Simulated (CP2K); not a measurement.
# CH5AlO2 (SMILES C[O][AlH][OH]) at GFN0-xTB

What is the energy change on altering one bond length of CH5AlO2 at GFN0-xTB? 

The calculation is run with CP2K 2026.2.

1 further run of the same task is left out (set aside as unsound or not needed).

## (1) The system as given

CH5AlO2 has 9 atoms, charge 0, and is taken as a singlet. As SMILES, `C[O][AlH][OH]`. The shape comes from GFN2-xTB, which is rough for such elements, and wasn't checked as a minimum. This is one conformer, not always the lowest.

Bond lengths: C1–O2 1.397 Å, O2–Al3 1.649 Å, Al3–O4 1.641 Å, C1–H5 1.093 Å, C1–H6 1.093 Å, C1–H7 1.093 Å, Al3–H8 1.494 Å, O4–H9 0.946 Å. Some angles: C1–O2–Al3 177.8°, O2–Al3–O4 129.2°, O2–C1–H5 110.0°, O2–C1–H6 109.9°, O2–C1–H7 110.4°, O2–Al3–H8 114.6°, O4–Al3–H8 116.2°, Al3–O4–H9 178.6°, H5–C1–H6 108.8°, H5–C1–H7 108.9°.

## (2) Energy and gradient at GFN0-xTB

molecule.inp

```
&GLOBAL
  PROJECT molecule
  RUN_TYPE ENERGY_FORCE
  PRINT_LEVEL MEDIUM
&END

&FORCE_EVAL
  METHOD QUICKSTEP
  &DFT
    &QS
      METHOD XTB
      EPS_DEFAULT 1.0E-10
      &XTB
        GFN_TYPE 0
        CHECK_ATOMIC_CHARGES F
      &END
    &END
    # cluster boundary conditions
    &POISSON
      PERIODIC NONE
      POISSON_SOLVER ANALYTIC
    &END
    # SCF settings
    &SCF
      SCF_GUESS ATOMIC
      EPS_SCF 1.0E-06
      MAX_SCF 150
      ADDED_MOS 8
      &DIAGONALIZATION
        ALGORITHM STANDARD
      &END
      &MIXING
        METHOD DIRECT_P_MIXING
        ALPHA 0.4
      &END
      &SMEAR ON
        METHOD FERMI_DIRAC
        ELECTRONIC_TEMPERATURE [K] 300
      &END
    &END
    &PRINT
      &MOMENTS
        PERIODIC F
        REFERENCE COM
        MAX_MOMENT 1
      &END
      &MO ON
        ENERGIES T
        OCCUPATION_NUMBERS T
        NDIGITS 6
        &EACH
          QS_SCF 0
        &END
        ADD_LAST NUMERIC
      &END
      &HIRSHFELD OFF
      &END
    &END
  &END
  &SUBSYS
    &CELL
      ABC 15.5 13.2 13.9
      PERIODIC NONE
    &END
    &COORD
      C      5.866100     7.117535     7.859905
      O      7.037120     6.669785     7.244195
      Al     8.393730     6.153685     6.460825
      O      9.730860     5.424465     7.072935
      H      5.797440     8.206145     7.786205
      H      4.995200     6.675375     7.369355
      H      5.859080     6.833665     8.915115
      H      8.387040     6.385205     4.984885
      H     10.504800     4.993855     7.406055
    &END
  &END
  &PRINT
    &FORCES ON
    &END
  &END
&END
```

Launch:

```console
OMP_NUM_THREADS=1 cp2k.psmp molecule.inp > molecule.out
```

Standard output:

```text
CP2K| version string:                                       CP2K version 2026.2
[...]
 GLOBAL| Method name                                                        CP2K
[...]
 GLOBAL| Run type                                                   ENERGY_FORCE
[...]
                             - Atoms:                                          9
[...]
                             - Spherical basis functions:                     31
[...]
 Number of electrons:                                                         24
[...]
  Fermi energy:                                                -0.27734269347316
[...]
 TB_DIPOLE| Moment [Debye]          0.30822370      -0.22271308       0.47474365
 TB_DIPOLE| Derivative [a.u.]       0.00000000       0.00000000       0.00000000
[...]
 ENERGY| Total FORCE_EVAL ( QS ) energy [hartree]            -12.744482631001727
 FORCES| Atomic forces [hartree/bohr]
 FORCES|   Atom     x               y               z               |f|
 FORCES|      1 -1.61588131E-03  6.22656765E-04  1.43982884E-03   2.25208369E-03
 FORCES|      2  1.60605107E-02 -5.84053960E-03 -9.88297936E-03   1.97414586E-02
 FORCES|      3  1.23395444E-03 -3.00686870E-03  1.50150636E-02   1.53628135E-02
 FORCES|      4 -5.86070868E-03  3.11902314E-03 -2.77842129E-03   7.19693243E-03
 FORCES|      5 -2.51422009E-03  3.00677200E-03  1.20019401E-03   4.09907870E-03
 FORCES|      6 -4.31561004E-03  6.28955026E-05  3.78236659E-04   4.33260993E-03
 FORCES|      7 -2.23866165E-03  7.22483734E-05  4.12526861E-03   4.69410981E-03
 FORCES|      8 -3.58888591E-04  1.89894550E-03 -1.08606491E-02   1.10312508E-02
 FORCES|      9 -3.90494784E-04  6.48670290E-05  1.36345800E-03   1.41975759E-03
 FORCES| Sum    -5.44811592E-17 -1.02836576E-16  5.42101086E-18
 FORCES| Total atomic force                                       1.16502985E-16
[...]
```

Run time: 0.38 s. Hardware: 1 thread of Arm Neoverse N1, shared host; peak memory 0.14 GiB.

## (3) The distorted shape, same level

gas.inp

```
&GLOBAL
 PROJECT gas
 RUN_TYPE ENERGY_FORCE
 PRINT_LEVEL MEDIUM
&END GLOBAL
&FORCE_EVAL
 METHOD QUICKSTEP
 &DFT
  CHARGE 0
  MULTIPLICITY 1
  # Quickstep
  &QS
   METHOD XTB
   EPS_DEFAULT 1.0E-10
   &XTB
    GFN_TYPE 0
    CHECK_ATOMIC_CHARGES F
   &END XTB
  &END QS
  &POISSON
   PERIODIC NONE
   POISSON_SOLVER ANALYTIC
  &END POISSON
  # SCF settings
  &SCF
   SCF_GUESS ATOMIC
   EPS_SCF 1.0E-06
   MAX_SCF 150
   ADDED_MOS 8
   &DIAGONALIZATION
    ALGORITHM STANDARD
   &END DIAGONALIZATION
   &MIXING
    METHOD DIRECT_P_MIXING
    ALPHA 0.4
   &END MIXING
   &SMEAR ON
    METHOD FERMI_DIRAC
    ELECTRONIC_TEMPERATURE [K] 300
   &END SMEAR
  &END SCF
  # extra output
  &PRINT
   &MOMENTS
    PERIODIC F
    REFERENCE COM
    MAX_MOMENT 1
   &END MOMENTS
   &MO ON
    ENERGIES T
    OCCUPATION_NUMBERS T
    NDIGITS 6
    &EACH
     QS_SCF 0
    &END EACH
    ADD_LAST NUMERIC
   &END MO
   &HIRSHFELD OFF
   &END HIRSHFELD
  &END PRINT
 &END DFT
 &SUBSYS
  &CELL
   ABC [angstrom] 15.5 13.2 14.6
   PERIODIC NONE
  &END CELL
  &COORD
   C      5.866100     7.117535     7.893341
   O      7.037120     6.669785     7.277631
   Al     8.393730     6.153685     6.494261
   O      9.730860     5.424465     7.106371
   H      5.797440     8.206145     7.819641
   H      4.995200     6.675375     7.402791
   H      5.854868     6.663342     9.581679
   H      8.387040     6.385205     5.018321
   H     10.504800     4.993855     7.439491
  &END COORD
 &END SUBSYS
 &PRINT
  &FORCES ON
  &END FORCES
 &END PRINT
&END FORCE_EVAL
```

Launch:

```console
OMP_NUM_THREADS=1 cp2k.psmp -i gas.inp -o gas.out
```

Standard output:

```text
CP2K| version string:                                       CP2K version 2026.2
[...]
 GLOBAL| Method name                                                        CP2K
[...]
 GLOBAL| Run type                                                   ENERGY_FORCE
[...]
                             - Atoms:                                          9
[...]
                             - Spherical basis functions:                     31
[...]
 Number of electrons:                                                         24
[...]
  Fermi energy:                                                -0.32097383101876
[...]
 TB_DIPOLE| Moment [Debye]          1.27657378       0.23923557      -3.10390082
 TB_DIPOLE| Derivative [a.u.]       0.00000000       0.00000000       0.00000000
[...]
 ENERGY| Total FORCE_EVAL ( QS ) energy [hartree]            -12.673441953248178
 FORCES| Atomic forces [hartree/bohr]
 FORCES|   Atom     x               y               z               |f|
 FORCES|      1  4.11899120E-02 -1.87352672E-02 -1.02447729E-02   4.63958453E-02
 FORCES|      2 -3.49076068E-02  1.10191704E-02  2.63098329E-02   4.50796011E-02
 FORCES|      3  4.06148101E-03 -4.19879842E-03  1.37726137E-02   1.49602949E-02
 FORCES|      4 -5.89562622E-03  3.12605848E-03 -2.70705104E-03   7.20130374E-03
 FORCES|      5  1.28235901E-03 -6.16995427E-04  1.66467004E-02   1.67074164E-02
 FORCES|      6 -2.48912265E-03 -7.39278099E-03  1.49048064E-02   1.68226691E-02
 FORCES|      7 -1.67806952E-03  1.44801532E-02 -4.98392253E-02   5.19272485E-02
 FORCES|      8 -1.14531991E-03  2.24894152E-03 -1.02231848E-02   1.05300998E-02
 FORCES|      9 -4.18006955E-04  6.95183873E-05  1.38028056E-03   1.44386185E-03
 FORCES| Sum     2.78097857E-17  5.06051364E-17  1.65449252E-16
 FORCES| Total atomic force                                       1.75236180E-16
[...]
```

Wall time 0.38 s (1 thread of Arm Neoverse N1, shared host); peak memory 0.14 GiB.

## (4) What came out

Level: GFN0-xTB.

| quantity | value |
| --- | --- |
| first shape: total energy | -12.74448 Eh |
| first shape: dipole moment (from atomic charges alone) | 0.61 D |
| first shape: HOMO energy | -11.38 eV |
| first shape: LUMO energy | -6.65 eV |
| first shape: HOMO–LUMO gap | 4.73 eV |
| first shape: dispersion energy | -4.00 kJ/mol |
| first shape: largest force on an atom | 1.015 eV/Å |
| distorted shape: total energy | -12.67344 Eh |
| distorted shape: dipole moment (from atomic charges alone) | 3.36 D |
| distorted shape: HOMO energy | -11.45 eV |
| distorted shape: LUMO energy | -7.84 eV |
| distorted shape: HOMO–LUMO gap | 3.61 eV |
| distorted shape: dispersion energy | -4.40 kJ/mol |
| distorted shape: largest force on an atom | 2.670 eV/Å |
| energy change with the C1–H7 bond stretched from 1.093 to 1.748 Å | 1.933 eV |

**Reading.** With the C1–H7 bond stretched from 1.093 to 1.748 Å the energy rises by 1.93 eV (187 kJ/mol). The first shape isn't relaxed at this level, so the change isn't measured from a minimum. The largest force (first shape) is 1.02 eV/Å: the shape isn't a stationary point for this species at this level. The dipole (first shape) comes from point charges on the atoms alone, without atomic dipoles, so it is partial. The dipole (distorted shape) comes from point charges on the atoms alone, without atomic dipoles, so it is partial.
